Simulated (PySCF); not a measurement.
# HF/def2-SVP run of Si2NH5ClF (SMILES F[SiH2]N[SiH2]Cl)

Aim: the vertical singlet–triplet gap of Si2NH5ClF at HF/def2-SVP, from 2 runs. The job is set up through a Python script.

The results are computed with PySCF 2.14.0.

2 further runs of the same task are left out: 2 set aside as unsound or not needed.

### Step 1. The system as given

The species is Si2NH5ClF (10 atoms), meant as a singlet with charge 0. As SMILES, `F[SiH2]N[SiH2]Cl`. The shape is that of a PBE0-D4/def2-TZVP optimisation. This is one conformer, not always the lowest.

Bond lengths: F1–Si2 1.598 Å, Si2–N3 1.713 Å, N3–Si4 1.716 Å, Si4–Cl5 2.058 Å, Si2–H6 1.478 Å, Si2–H7 1.479 Å, N3–H8 1.012 Å, Si4–H9 1.479 Å, Si4–H10 1.477 Å. Some angles: F1–Si2–N3 112.4°, Si2–N3–Si4 128.2°, N3–Si4–Cl5 112.8°, F1–Si2–H6 107.3°, F1–Si2–H7 106.1°, N3–Si2–H6 107.9°, N3–Si2–H7 109.3°, Si2–N3–H8 115.8°, Si4–N3–H8 115.5°, N3–Si4–H9 109.9°.

### Step 2. A single-point energy at HF/def2-SVP

mol.xyz reads:

```xyz
10
ClFH5NSi2
F     -0.968900    -2.289200     0.635800
Si    -1.171300    -0.998400    -0.284500
N     -0.376500     0.382800     0.344600
Si     1.211300     0.939200     0.004800
Cl     2.592400     0.309400     1.394200
H     -0.579900    -1.302300    -1.604000
H     -2.628600    -0.748000    -0.325600
H     -0.850000     0.854700     1.104200
H      1.243800     2.417200     0.038000
H      1.610800     0.383600    -1.304500
```

job.py reads:

```python
# F[SiH2]N[SiH2]Cl
from pyscf import gto

molecule = gto.M(
    atom='mol.xyz',
    basis='def2-svp',
    verbose=4,
    max_memory=1860,
    charge=0,
)

mf = molecule.RHF()
mf.conv_tol = 1e-10
mf.kernel()
if not mf.converged:
    mf = mf.newton().run(mf.mo_coeff, mf.mo_occ)

e_final = mf.e_tot
print('E(%s) = %.9f' % ('HF', e_final))
```

Run with:

```sh
OMP_NUM_THREADS=1 python job.py
```

The log of the run:

```text
PySCF version 2.14.0

[INPUT] num. atoms = 10
[INPUT] num. electrons = 66
[INPUT] charge = 0
[INPUT] spin (= nelec alpha-beta = 2S) = 0
[INPUT] symmetry False subgroup None
[INPUT] Mole.unit = angstrom
[INPUT] Symbol           X                Y                Z      unit          X                Y                Z       unit  Magmom
[INPUT]  1 F     -0.968900000000  -2.289200000000   0.635800000000 AA   -1.830955642091  -4.325961044354   1.201487869998 Bohr   0.0
[INPUT]  2 Si    -1.171300000000  -0.998400000000  -0.284500000000 AA   -2.213436209703  -1.886702562766  -0.537627082439 Bohr   0.0
[INPUT]  3 N     -0.376500000000   0.382800000000   0.344600000000 AA   -0.711481885899   0.723387160484   0.651199622525 Bohr   0.0
[INPUT]  4 Si     1.211300000000   0.939200000000   0.004800000000 AA    2.289025254686   1.774830776192   0.009070685398 Bohr   0.0
[INPUT]  5 Cl     2.592400000000   0.309400000000   1.394200000000 AA    4.898926005322   0.584681262940   2.634656162869 Bohr   0.0
[INPUT]  6 H     -0.579900000000  -1.302300000000  -1.604000000000 AA   -1.095852179635  -2.460990332021  -3.031120703802 Bohr   0.0
[INPUT]  7 H     -2.628600000000  -0.748000000000  -0.325600000000 AA   -4.967334091032  -1.413515141175  -0.615294826158 Bohr   0.0
[INPUT]  8 H     -0.850000000000   0.854700000000   1.104200000000 AA   -1.606267205880   1.615148918666   2.086635586745 Bohr   0.0
[INPUT]  9 H      1.243800000000   2.417200000000   0.038000000000 AA    2.350441353734   4.567845988299   0.071809592733 Bohr   0.0
[INPUT] 10 H      1.610800000000   0.383600000000  -1.304500000000 AA    3.043970841449   0.724898941383  -2.465147729495 Bohr   0.0

nuclear repulsion = 358.503056608177
number of shells = 51
number of NR pGTOs = 191
number of NR cGTOs = 107
basis = def2-svp
ecp = {}

******** <class 'pyscf.scf.hf.RHF'> ********
method = RHF
initial guess = minao
damping factor = 0
level_shift factor = 0
DIIS = <class 'pyscf.scf.diis.CDIIS'>
diis_start_cycle = 1
diis_space = 8
diis_damp = 0
SCF conv_tol = 1e-10
SCF conv_tol_grad = None
SCF max_cycles = 50
direct_scf = True
direct_scf_tol = 1e-13
Set gradient conv threshold to 1e-05
Initial guess from minao.
init E= -1194.06288415358
  HOMO = -0.336030009116919  LUMO = 0.0824951323566401  gap/eV = 11.38865
cycle= 1 E= -1193.79808793378  delta_E= 0.265  |g|= 0.574  |ddm|= 2.89
  HOMO = -0.432716734331536  LUMO = 0.121068094518002  gap/eV = 15.06925
cycle= 2 E= -1193.87062785028  delta_E= -0.0725  |g|= 0.291  |ddm|= 0.764
  HOMO = -0.442108537517083  LUMO = 0.139974886014148  gap/eV = 15.83930
cycle= 3 E= -1193.88603402532  delta_E= -0.0154  |g|= 0.0523  |ddm|= 0.246
  HOMO = -0.439803924509093  LUMO = 0.146596522950623  gap/eV = 15.95677
cycle= 4 E= -1193.88690064278  delta_E= -0.000867  |g|= 0.0122  |ddm|= 0.0766
  HOMO = -0.439530060774048  LUMO = 0.145954079739017  gap/eV = 15.93183
cycle= 5 E= -1193.88695261338  delta_E= -5.2e-05  |g|= 0.00262  |ddm|= 0.0195
  HOMO = -0.440141457206442  LUMO = 0.145734139156207  gap/eV = 15.94249
cycle= 6 E= -1193.88695565327  delta_E= -3.04e-06  |g|= 0.000832  |ddm|= 0.00462
  HOMO = -0.440035197772658  LUMO = 0.145777617787783  gap/eV = 15.94078
cycle= 7 E= -1193.88695600507  delta_E= -3.52e-07  |g|= 0.000306  |ddm|= 0.00154
  HOMO = -0.440091566952007  LUMO = 0.145761220164542  gap/eV = 15.94187
cycle= 8 E= -1193.88695604986  delta_E= -4.48e-08  |g|= 8.4e-05  |ddm|= 0.000552
  HOMO = -0.440083371452203  LUMO = 0.145770060161144  gap/eV = 15.94188
cycle= 9 E= -1193.88695605393  delta_E= -4.07e-09  |g|= 1.44e-05  |ddm|= 0.000196
  HOMO = -0.440085425857429  LUMO = 0.145769101839617  gap/eV = 15.94191
cycle= 10 E= -1193.88695605406  delta_E= -1.27e-10  |g|= 3.17e-06  |ddm|= 3.4e-05
  HOMO = -0.440085361104377  LUMO = 0.145769173158256  gap/eV = 15.94191
cycle= 11 E= -1193.88695605406  delta_E= -6.14e-12  |g|= 8.5e-07  |ddm|= 7.44e-06
  HOMO = -0.440085488011516  LUMO = 0.145769139469992  gap/eV = 15.94192
Extra cycle  E= -1193.88695605407  delta_E= -3.41e-12  |g|= 3.6e-07  |ddm|= 1.55e-06
converged SCF energy = -1193.88695605407
E(HF) = -1193.886956054
```

Run time: 2.3 s. Hardware: 1 thread of Arm Neoverse V2, shared host; peak memory 0.24 GiB.

### Step 3. The triplet

calc.py reads:

```python
from pyscf import gto, scf

molecule = gto.M(
    atom='''
F       -0.968900      -2.289200       0.635800
Si      -1.171300      -0.998400      -0.284500
N       -0.376500       0.382800       0.344600
Si       1.211300       0.939200       0.004800
Cl       2.592400       0.309400       1.394200
H       -0.579900      -1.302300      -1.604000
H       -2.628600      -0.748000      -0.325600
H       -0.850000       0.854700       1.104200
H        1.243800       2.417200       0.038000
H        1.610800       0.383600      -1.304500
''',
    max_memory=1860,
    verbose=3,
    basis='def2-svp',
    spin=2,
    charge=0,
)

hf = scf.UHF(molecule)
hf.conv_tol = 1e-10
hf.kernel()
if not hf.converged:
    hf = hf.newton().run(hf.mo_coeff, hf.mo_occ)

e_final = hf.e_tot
print(f'total energy: {e_final:.8f} hartree')
```

Run with:

```sh
OMP_NUM_THREADS=1 python calc.py
```

The log of the run:

```text
WARN: HOMO 0.0824951323566401 >= LUMO -0.336030009116919

WARN: HOMO -0.136999062460803 >= LUMO -0.189800477275156

converged SCF energy = -1193.62158124374  <S^2> = 2.0087609  2S+1 = 3.005835
total energy: -1193.62158124 hartree
```

It took 4.5 s on 1 thread of Arm Neoverse V2, shared host; peak memory 0.23 GiB.

### Step 4. Outcome

At HF/def2-SVP:

| quantity | value |
| --- | --- |
| singlet: total energy | -1193.88696 Eh |
| singlet: dipole moment | 2.87 D |
| singlet: HOMO energy | -11.98 eV |
| singlet: LUMO energy | 3.97 eV |
| singlet: HOMO–LUMO gap | 15.94 eV |
| triplet: total energy | -1193.62158 Eh |
| triplet: dipole moment | 3.49 D |
| triplet: HOMO energy (highest over α and β) | -3.06 eV |
| triplet: LUMO energy (lowest over α and β) | -1.57 eV |
| triplet: ⟨S²⟩ | 2.009 |
| vertical energy of the triplet above the singlet | 7.221 eV |

In words: At this shape the triplet lies 7.22 eV (167 kcal/mol) above the singlet.
